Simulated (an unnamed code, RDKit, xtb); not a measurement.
# C4H7NOSi: which of the isomers drawn lies lowest?

A sample of isomers of C4H7NOSi is drawn. Aim: find which of them has the lowest free energy at 298.15 K, then its properties. The sample is small against all isomers, and the most stable one of this formula need not be in it.

Plan: many cheap relaxations first (GFN2-xTB), then density-functional screening, relaxation at PBE0-D3(BJ)/def2-SVP, vibrations (at GFN2-xTB) and a final energy. The numbers are computed, not measured.

## Step 1: Possible bonding patterns

Isomers were taken from a list of plausible structures; this is a sample, not all of them. That gives 5 candidates.

| label | SMILES | spin |
| --- | --- | --- |
| c024 | C[SiH2][C@@H](C#N)C=O | singlet |
| c319 | C[Si@@H](C#N)CC=O | singlet |
| c424 | C[Si@@H](C=O)CC#N | singlet |
| c555 | N#CC[SiH2]CC=O | singlet |
| c591 | C[Si](C)(C#N)C=O | singlet |

Candidates are built by distance geometry, with a force field where one applies, in up to four conformers (letters a to d).

## Step 2: Cheap relaxation of all starts

All 16 starts are relaxed the same way. One of them, c319b (taken from a list of positional isomers, embedded by distance geometry and MMFF94), in full:

Input file start.xyz:

```xyz
14
c319b
C     -1.572910    -0.337015    -0.721855
C     -0.676283    -3.344995    -0.712585
C      1.399828    -1.135096    -1.264232
C      1.259665    -1.295394    -2.750660
N     -0.924510    -4.458614    -0.958196
O      0.969194    -0.342452    -3.458428
Si    -0.153095    -1.583772    -0.319087
H     -1.239278     0.684342    -0.517807
H     -2.440610    -0.585581    -0.167193
H     -1.794666    -0.445629    -1.768760
H      0.126758    -1.413354     1.147040
H      2.258362    -1.740961    -0.926215
H      1.652758    -0.044713    -1.074459
H      1.406434    -2.347600    -3.147164
```

The run is started by

```sh
$ xtb start.xyz --gfn 2 --opt
```

Log (excerpt; [...] marks lines left out):

```text
* xtb version 6.7.1
[...]
          :  # basis functions                  41          :
[...]
          :  # electrons                        38          :
[...]
          :  Hamiltonian                  GFN2-xTB          :
[...]
          :  net charge                          0          :
          :  unpaired electrons                  0          :
[...]
   *** convergence criteria satisfied after 14 iterations ***
[...]
   *** GEOMETRY OPTIMIZATION CONVERGED AFTER 16 ITERATIONS ***
[...]
   *** convergence criteria satisfied after 3 iterations ***
[...]
         ::                     SUMMARY                     ::
         :::::::::::::::::::::::::::::::::::::::::::::::::::::
         :: total energy             -20.765980942457 Eh    ::
         :: gradient norm              0.000543843100 Eh/a0 ::
         :: HOMO-LUMO gap              3.698350045023 eV    ::
         ::.................................................::
         :: SCC energy               -21.071326850625 Eh    ::
         :: -> isotropic ES            0.046930451565 Eh    ::
         :: -> anisotropic ES          0.001670762270 Eh    ::
         :: -> anisotropic XC          0.022226811428 Eh    ::
         :: -> dispersion             -0.009583387477 Eh    ::
         :: repulsion energy           0.305345908168 Eh    ::
         :: add. restraining           0.000000000000 Eh    ::
         :: total charge               0.000000000000 e     ::
         :::::::::::::::::::::::::::::::::::::::::::::::::::::
[...]
        19        2.0000           -0.4043260             -11.0023 (HOMO)
        20                         -0.2684141              -7.3039 (LUMO)
[...]
     #   Z          covCN         q      C6AA      α(0)
     1   6 C        3.650    -0.199    24.801     7.153
     2   6 C        1.789     0.002    31.175     9.024
     3   6 C        3.698    -0.176    24.110     7.023
     4   6 C        2.792     0.210    23.544     7.948
     5   7 N        0.911    -0.188    25.069     7.241
     6   8 O        0.856    -0.353    20.761     6.109
     7  14 Si       3.579     0.496    98.534    19.085
     8   1 H        0.925     0.052     2.295     2.369
     9   1 H        0.925     0.047     2.360     2.402
    10   1 H        0.925     0.064     2.152     2.294
    11   1 H        0.917    -0.058     4.303     3.244
    12   1 H        0.925     0.043     2.414     2.430
    13   1 H        0.925     0.054     2.272     2.357
    14   1 H        0.922     0.006     2.955     2.688
[...]
     #   Z sym  total        # sym  WBO       # sym  WBO       # sym  WBO
 ---------------------------------------------------------------------------
     1   6 C    3.988 --     9 H    0.983     8 H    0.979    10 H    0.973
                             7 Si   0.938
     2   6 C    3.887 --     5 N    2.928     7 Si   0.856
     3   6 C    3.985 --     4 C    1.073    12 H    0.974    13 H    0.973
                             7 Si   0.778
     4   6 C    3.925 --     6 O    1.875     3 C    1.073    14 H    0.934
     5   7 N    3.031 --     2 C    2.928
     6   8 O    2.076 --     4 C    1.875
     7  14 Si   3.630 --     1 C    0.938    11 H    0.872     2 C    0.856
                             3 C    0.778
     8   1 H    0.997 --     1 C    0.979
     9   1 H    0.998 --     1 C    0.983
    10   1 H    0.996 --     1 C    0.973
[...]
molecular dipole:
                 x           y           z       tot (Debye)
 q only:        0.024       0.328       1.353
   full:        0.329       0.780       1.273       3.886
molecular quadrupole (traceless):
[...]
          | TOTAL ENERGY              -20.765980942457 Eh   |
          | GRADIENT NORM               0.000543843100 Eh/α |
          | HOMO-LUMO GAP               3.698350045023 eV   |
           -------------------------------------------------
[...]
```

## Step 3: The minima found

16 of the 16 relaxations converged. 16 distinct structures remain:

| label | start | SMILES after | spin | energy (kcal/mol) |
| --- | --- | --- | --- | --- |
| c024b | drawn | C[SiH2][C@@H](C#N)C=O | singlet | 0.0 |
| c024c | drawn | C[SiH2][C@@H](C#N)C=O | singlet | 0.0 |
| c024d | drawn | C[SiH2][C@@H](C#N)C=O | singlet | 0.1 |
| c555c | drawn | N#CC[SiH2]CC=O | singlet | 0.3 |
| c555a | drawn | N#CC[SiH2]CC=O | singlet | 0.9 |
| c555d | drawn | N#CC[SiH2]CC=O | singlet | 1.3 |
| c555b | drawn | N#CC[SiH2]CC=O | singlet | 1.6 |
| c024a | drawn | C[SiH2][C@@H](C#N)C=O | singlet | 2.1 |
| c319b | drawn | C[Si@@H](C#N)CC=O | singlet | 11.4 |
| c319d | drawn | C[Si@@H](C#N)CC=O | singlet | 11.6 |
| c319a | drawn | C[Si@@H](C#N)CC=O | singlet | 12.0 |
| c319c | drawn | C[Si@@H](C#N)CC=O | singlet | 13.0 |
| c424b | drawn | C[Si@@H](C=O)CC#N | singlet | 17.0 |
| c424c | drawn | C[Si@@H](C=O)CC#N | singlet | 17.8 |
| c424a | drawn | C[Si@@H](C=O)CC#N | singlet | 18.0 |
| c591a | drawn | C[Si](C)(C#N)C=O | singlet | 28.5 |

## Step 4: Single points on the low minima

A choice of the minima (the low ones first, few conformers of a pattern, up to a cap) and the lowest that fell apart get a single point at r2SCAN-D4/def2-SVP on the tight-binding geometry, and one at HF/STO-3G for comparison. The lowest singlets are also tried as triplets at the same geometry (label ending in t). Within 40 kcal/mol but not screened, among others: c024d, c555d, c555b, c024a, c319a, c319c, c424a. The first, c024b:

Input file input.yaml:

```yaml
crystal:
  periodic: [false, false, false]
  atoms:
    - symbol: C
      position_ang: [-1.210523, 1.452778, -0.507009]
    - symbol: C
      position_ang: [0.508552, 0.181208, 1.694085]
    - symbol: C
      position_ang: [1.426919, 0.449395, 2.749577]
    - symbol: C
      position_ang: [-0.629154, -0.670840, 2.117045]
    - symbol: "N"
      position_ang: [2.155291, 0.677453, 3.602748]
    - symbol: O
      position_ang: [-1.269515, -1.368960, 1.376726]
    - symbol: Si
      position_ang: [-0.267222, 1.870549, 1.076727]
    - symbol: H
      position_ang: [-1.836491, 2.281851, -0.821395]
    - symbol: H
      position_ang: [-1.850900, 0.585148, -0.363398]
    - symbol: H
      position_ang: [-0.532083, 1.225883, -1.326430]
    - symbol: H
      position_ang: [-1.124774, 2.373067, 2.152015]
    - symbol: H
      position_ang: [0.875986, 2.758740, 0.859747]
    - symbol: H
      position_ang: [1.026060, -0.261165, 0.839987]
    - symbol: H
      position_ang: [-0.884957, -0.578571, 3.189957]
basis:
  gaussian: {orbitals: def2-SVP}
hamiltonian: {xc: {name: r2SCAN}, dispersion: d4}
scf: {lower_state_search: "off"}
output: {orbitals: {seedname: orbitals}}
```

The run is started by

```sh
$ dft run input.yaml --threads 2 --pin off --max-ram 5220MiB --events-out events.jsonl --progress --plain --runs-dir runs
```

Log (excerpt; [...] marks lines left out):

```text
Warning: RAYON_NUM_THREADS=2 ignored (pool sized by the plan → 2); use --threads N
Functional definition: r2SCAN
  name "r2SCAN"
[...]
1549 factors; their error is unknown
[...]
mean field -15662.48665570 eV, -575.5857681823 hartree, gradient 2.0e-6 eV, S^2 0.000000; 0 other end points of the search recorded, 0 dependent functions left out
reference -15662.48666549 eV, -575.5857685420 hartree; 30, 30 occupied and 107, 107 virtual orbitals, 1549 factors
Total energy: -15662.57664164 eV, -575.5890751046 hartree
Checks for a lower state left out: stability, starts, cluster_reference, orbital_swaps, neighbouring_geometries, increment
```

It took 1.6 s on 2 threads of Intel Xeon 6975P-C (Granite Rapids), shared host; peak memory 0.18 GiB.

Relative energies in kcal/mol, each column from its lowest structure that stays in one piece:

| label | SMILES | spin | GFN2-xTB | HF/STO-3G | r2SCAN-D4/def2-SVP |
| --- | --- | --- | --- | --- | --- |
| c319b | C[Si@@H](C#N)CC=O | singlet | 11.4 | 6.0 | 0.0 |
| c319d | C[Si@@H](C#N)CC=O | singlet | 11.6 | 6.0 | 1.3 |
| c591a | C[Si](C)(C#N)C=O | singlet | 28.5 | 0.0 | 3.5 |
| c555a | N#CC[SiH2]CC=O | singlet | 0.9 | 23.5 | 10.4 |
| c555c | N#CC[SiH2]CC=O | singlet | 0.3 | 24.3 | 11.5 |
| c024b | C[SiH2][C@@H](C#N)C=O | singlet | 0.0 | 26.1 | 12.3 |
| c024c | C[SiH2][C@@H](C#N)C=O | singlet | 0.0 | 25.9 | 12.8 |
| c424b | C[Si@@H](C=O)CC#N | singlet | 17.0 | 18.1 | 14.8 |
| c424c | C[Si@@H](C=O)CC#N | singlet | 17.8 | 18.7 | 15.4 |
| c591at | C[Si](C)(C#N)C=O | triplet | – | – | 56.8 |
| c319bt | C[Si@@H](C#N)CC=O | triplet | – | – | 81.1 |

Measured from c319b, GFN2-xTB misplaces c024c by 24 kcal/mol against r2SCAN-D4/def2-SVP, so minima dropped on its energies alone could hide the lowest isomer.

## Step 5: Refinement at PBE0-D3(BJ)/def2-SVP

5 candidates are relaxed at PBE0-D3(BJ)/def2-SVP (chosen among the lowest in one piece, one conformer a pattern). The first, c319b:

Input file input.yaml:

```yaml
crystal:
  periodic: [false, false, false]
  atoms:
    - symbol: C
      position_ang: [-1.543833, -0.357500, -0.783878]
    - symbol: C
      position_ang: [-0.596436, -3.274380, -0.685018]
    - symbol: C
      position_ang: [1.469363, -1.139192, -1.257048]
    - symbol: C
      position_ang: [1.169495, -1.273611, -2.700096]
    - symbol: "N"
      position_ang: [-0.872006, -4.354911, -0.946218]
    - symbol: O
      position_ang: [0.777625, -0.387964, -3.412554]
    - symbol: Si
      position_ang: [-0.137254, -1.508814, -0.260091]
    - symbol: H
      position_ang: [-1.355381, 0.660895, -0.452546]
    - symbol: H
      position_ang: [-2.497864, -0.670330, -0.368123]
    - symbol: H
      position_ang: [-1.641478, -0.334095, -1.867612]
    - symbol: H
      position_ang: [0.181596, -1.495256, 1.172042]
    - symbol: H
      position_ang: [2.251802, -1.832471, -0.958242]
    - symbol: H
      position_ang: [1.775451, -0.118827, -1.031271]
    - symbol: H
      position_ang: [1.290566, -2.304377, -3.088948]
basis:
  gaussian: {orbitals: def2-SVP}
total_charge: 0
hamiltonian: {xc: {name: PBE0}, dispersion: d3bj}
scf: {lower_state_search: off}
relax: {f_tol: 0.006}
```

The run is started by

```sh
$ dft run input.yaml --threads 2 --pin off --max-ram 5220MiB --events-out events.jsonl --progress --plain --runs-dir runs
```

Log (excerpt; [...] marks lines left out):

```text
Warning: RAYON_NUM_THREADS=2 ignored (pool sized by the plan → 2); use --threads N
[...]
Functional definition: PBE0
  name "PBE0"
[...]
1514 factors; integrals over basis functions are off by at most 6.0e-4 eV
[...]
mean field -15655.87837336 eV, -575.3429182854 hartree, gradient 1.5e-6 eV, S^2 0.000000; 0 other end points of the search recorded, 0 dependent functions left out
[...]
reference -15655.87840085 eV, -575.3429192958 hartree; 30, 30 occupied and 107, 107 virtual orbitals, 1514 factors
relax step   1: F+E_penalty+E_count = -15656.19675278 eV  Δ(F+E_penalty+E_count) = +0.000e0 eV  max|allowed force component| = 1.948e0 eV/Å  Δτ_max = 0.0000 Å  (17 SCF iters, accepted)
[...]
relax step   4: F+E_penalty+E_count = -15656.26253963 eV  Δ(F+E_penalty+E_count) = +3.036e-3 eV  max|allowed force component| = 3.617e-1 eV/Å  Δτ_max = 0.0565 Å  (24 SCF iters, rejected (line search))
[...]
Atom 5 at     0.693536    -0.439558    -3.415680 Å, force     0.003121    -0.004648     0.002230 eV/Å
Atom 6 at    -0.139888    -1.506403    -0.277335 Å, force    -0.000792    -0.000353     0.000923 eV/Å
Atom 7 at    -1.291736     0.665589    -0.438463 Å, force    -0.000679    -0.001977     0.000280 eV/Å
Atom 8 at    -2.475762    -0.666656    -0.315036 Å, force     0.000639     0.000010    -0.000098 eV/Å
Atom 9 at    -1.629294    -0.348511    -1.862484 Å, force     0.000471     0.000090     0.001373 eV/Å
Atom 10 at     0.159345    -1.488475     1.181467 Å, force     0.000826    -0.000011     0.000943 eV/Å
Atom 11 at     2.241117    -1.810154    -0.909560 Å, force     0.000214     0.001653     0.000695 eV/Å
Atom 12 at     1.697181    -0.093615    -1.037752 Å, force     0.000534    -0.000555     0.000623 eV/Å
Atom 13 at     1.455734    -2.294217    -3.156477 Å, force    -0.000839     0.003085     0.000248 eV/Å
Dipole moment:     0.287364     0.490722     0.464560 e Å
Checks for a lower state left out: stability, starts, cluster_reference, orbital_swaps, neighbouring_geometries, increment
```

Run time: 31 s. Hardware: 2 threads of Intel Xeon 6975P-C (Granite Rapids), shared host; peak memory 0.37 GiB.

Energy change by step (eV): 0.0000, -0.0629, -0.0688, -0.0658, -0.0700, -0.0704, -0.0706, -0.0707, -0.0708, -0.0708, -0.0708, -0.0709, -0.0709.

After the run. Bond lengths: C3–C4 1.497 Å, C2–N5 1.160 Å, C4–O6 1.204 Å, C1–Si7 1.861 Å, C2–Si7 1.868 Å, C3–Si7 1.894 Å, C1–H8 1.101 Å, C1–H9 1.100 Å, C1–H10 1.100 Å, Si7–H11 1.489 Å, C3–H12 1.101 Å, C3–H13 1.103 Å, C4–H14 1.120 Å. Some angles: C3–C4–O6 123.9°, C4–C3–Si7 110.4°, N5–C2–Si7 178.7°, C1–Si7–C2 109.2°, C1–Si7–C3 111.3°, C2–Si7–C3 106.5°, C3–C4–H14 115.2°, O6–C4–H14 120.9°, C4–C3–H12 111.8°, C4–C3–H13 109.4°.

## Step 6: The relaxed candidates

| label | spin | r2SCAN-D4/def2-SVP (kcal/mol) | PBE0-D3(BJ)/def2-SVP, relaxed (kcal/mol) | time |
| --- | --- | --- | --- | --- |
| c319b | singlet | 0.0 | 0.0 | 31 s |
| c591a | singlet | 3.5 | 3.4 | 19 s |
| c555a | singlet | 10.4 | 9.0 | 43 s |
| c024b | singlet | 12.3 | 11.3 | 38 s |
| c424b | singlet | 14.8 | 13.7 | 52 s |

c319b: Bond lengths: C3–C4 1.497 Å, C2–N5 1.160 Å, C4–O6 1.204 Å, C1–Si7 1.861 Å, C2–Si7 1.868 Å, C3–Si7 1.894 Å, C1–H8 1.101 Å, C1–H9 1.100 Å, C1–H10 1.100 Å, Si7–H11 1.489 Å, C3–H12 1.101 Å, C3–H13 1.103 Å, C4–H14 1.120 Å. Some angles: C3–C4–O6 123.9°, C4–C3–Si7 110.4°, N5–C2–Si7 178.7°, C1–Si7–C2 109.2°, C1–Si7–C3 111.3°, C2–Si7–C3 106.5°, C3–C4–H14 115.2°, O6–C4–H14 120.9°, C4–C3–H12 111.8°, C4–C3–H13 109.4°.

c591a: Bond lengths: C3–N5 1.160 Å, C4–O6 1.208 Å, C1–Si7 1.865 Å, C2–Si7 1.865 Å, C3–Si7 1.868 Å, C4–Si7 1.929 Å, C1–H8 1.101 Å, C1–H9 1.100 Å, C1–H10 1.100 Å, C2–H11 1.100 Å, C2–H12 1.100 Å, C2–H13 1.101 Å, C4–H14 1.125 Å. Some angles: N5–C3–Si7 178.4°, O6–C4–Si7 117.1°, C1–Si7–C2 113.5°, C1–Si7–C3 109.4°, C1–Si7–C4 108.5°, C2–Si7–C3 109.4°, C2–Si7–C4 108.5°, C3–Si7–C4 107.4°, O6–C4–H14 120.3°, Si7–C4–H14 122.6°.

c555a: Bond lengths: C1–C2 1.447 Å, C3–C4 1.500 Å, C1–N5 1.159 Å, C4–O6 1.205 Å, C2–Si7 1.907 Å, C3–Si7 1.891 Å, C2–H8 1.101 Å, C2–H9 1.102 Å, Si7–H10 1.493 Å, Si7–H11 1.490 Å, C3–H12 1.104 Å, C3–H13 1.107 Å, C4–H14 1.119 Å. Some angles: C1–C2–Si7 110.3°, C2–C1–N5 176.1°, C3–C4–O6 123.7°, C4–C3–Si7 112.3°, C2–Si7–C3 109.0°, C1–C2–H8 110.3°, C1–C2–H9 109.7°, Si7–C2–H8 110.4°, Si7–C2–H9 107.5°, C3–C4–H14 116.1°.

c024b: Bond lengths: C2–C3 1.447 Å, C2–C4 1.512 Å, C3–N5 1.159 Å, C4–O6 1.201 Å, C1–Si7 1.866 Å, C2–Si7 1.944 Å, C1–H8 1.101 Å, C1–H9 1.100 Å, C1–H10 1.101 Å, Si7–H11 1.492 Å, Si7–H12 1.490 Å, C2–H13 1.104 Å, C4–H14 1.118 Å. Some angles: C2–C3–N5 178.0°, C3–C2–C4 113.5°, C3–C2–Si7 110.2°, C4–C2–Si7 108.4°, C2–C4–O6 122.8°, C1–Si7–C2 108.3°, C3–C2–H13 110.8°, C4–C2–H13 108.7°, Si7–C2–H13 104.8°, C2–C4–H14 115.2°.

## Step 7: Harmonic analysis of the finalists

The lowest few in one piece go on as finalists. In this search the thermal terms come from GFN2-xTB at its own nearest minimum. The first, c319b:

Input file start.xyz:

```xyz
14
c319b
C     -1.521458    -0.359608    -0.767485
C     -0.626243    -3.262291    -0.687720
C      1.438809    -1.142493    -1.259143
C      1.188164    -1.294573    -2.727617
N     -0.917859    -4.349867    -0.966318
O      0.693536    -0.439558    -3.415680
Si    -0.139888    -1.506403    -0.277335
H     -1.291736     0.665589    -0.438463
H     -2.475762    -0.666656    -0.315036
H     -1.629294    -0.348511    -1.862484
H      0.159345    -1.488475     1.181467
H      2.241117    -1.810154    -0.909560
H      1.697181    -0.093615    -1.037752
H      1.455734    -2.294217    -3.156477
```

The run is started by

```sh
$ xtb start.xyz --gfn 2 --ohess tight
```

Log (excerpt; [...] marks lines left out):

```text
* xtb version 6.7.1
[...]
          :  # basis functions                  41          :
[...]
          :  # electrons                        38          :
[...]
          :  Hamiltonian                  GFN2-xTB          :
[...]
          :  net charge                          0          :
          :  unpaired electrons                  0          :
[...]
   *** convergence criteria satisfied after 14 iterations ***
[...]
   *** GEOMETRY OPTIMIZATION CONVERGED AFTER 13 ITERATIONS ***
[...]
   *** convergence criteria satisfied after 3 iterations ***
[...]
         ::                     SUMMARY                     ::
         :::::::::::::::::::::::::::::::::::::::::::::::::::::
         :: total energy             -20.765989346780 Eh    ::
         :: gradient norm              0.000182938597 Eh/a0 ::
         :: HOMO-LUMO gap              3.700864219605 eV    ::
         ::.................................................::
         :: SCC energy               -21.071309518378 Eh    ::
         :: -> isotropic ES            0.046938339274 Eh    ::
         :: -> anisotropic ES          0.001646925376 Eh    ::
         :: -> anisotropic XC          0.022233343291 Eh    ::
         :: -> dispersion             -0.009584117498 Eh    ::
         :: repulsion energy           0.305320171597 Eh    ::
         :: add. restraining           0.000000000000 Eh    ::
         :: total charge               0.000000000000 e     ::
         :::::::::::::::::::::::::::::::::::::::::::::::::::::
[...]
        19        2.0000           -0.4043564             -11.0031 (HOMO)
        20                         -0.2683521              -7.3022 (LUMO)
[...]
molecular dipole:
                 x           y           z       tot (Debye)
 q only:        0.027       0.340       1.372
   full:        0.334       0.791       1.302       3.965
molecular quadrupole (traceless):
[...]
          | TOTAL ENERGY              -20.765989346799 Eh   |
          | TOTAL ENTHALPY            -20.656522353396 Eh   |
          | TOTAL FREE ENERGY         -20.702459950984 Eh   |
          | GRADIENT NORM               0.000182899394 Eh/α |
[...]
```

## Step 8: Thermal terms of the finalists

As xtb prints them, at 298.15 K, with its own treatment of low modes:

| label | SMILES | spin | lowest mode (cm⁻¹) | zero-point (kcal/mol) | G − E (kcal/mol) |
| --- | --- | --- | --- | --- | --- |
| c319b | C[Si@@H](C#N)CC=O | singlet | 39 | 62.0 | 39.9 |
| c591a | C[Si](C)(C#N)C=O | singlet | 32i | 62.3 | 40.2 |
| c555a | N#CC[SiH2]CC=O | singlet | 32 | 60.7 | 39.1 |
| c024b | C[SiH2][C@@H](C#N)C=O | singlet | 53 | 60.7 | 39.0 |
| c424b | C[Si@@H](C=O)CC#N | singlet | 26 | 61.3 | 39.1 |

c591a keeps an imaginary mode, a small one that points to a nearly free motion; the harmonic terms are rough for it.

(Continued in part 2 of 2.)
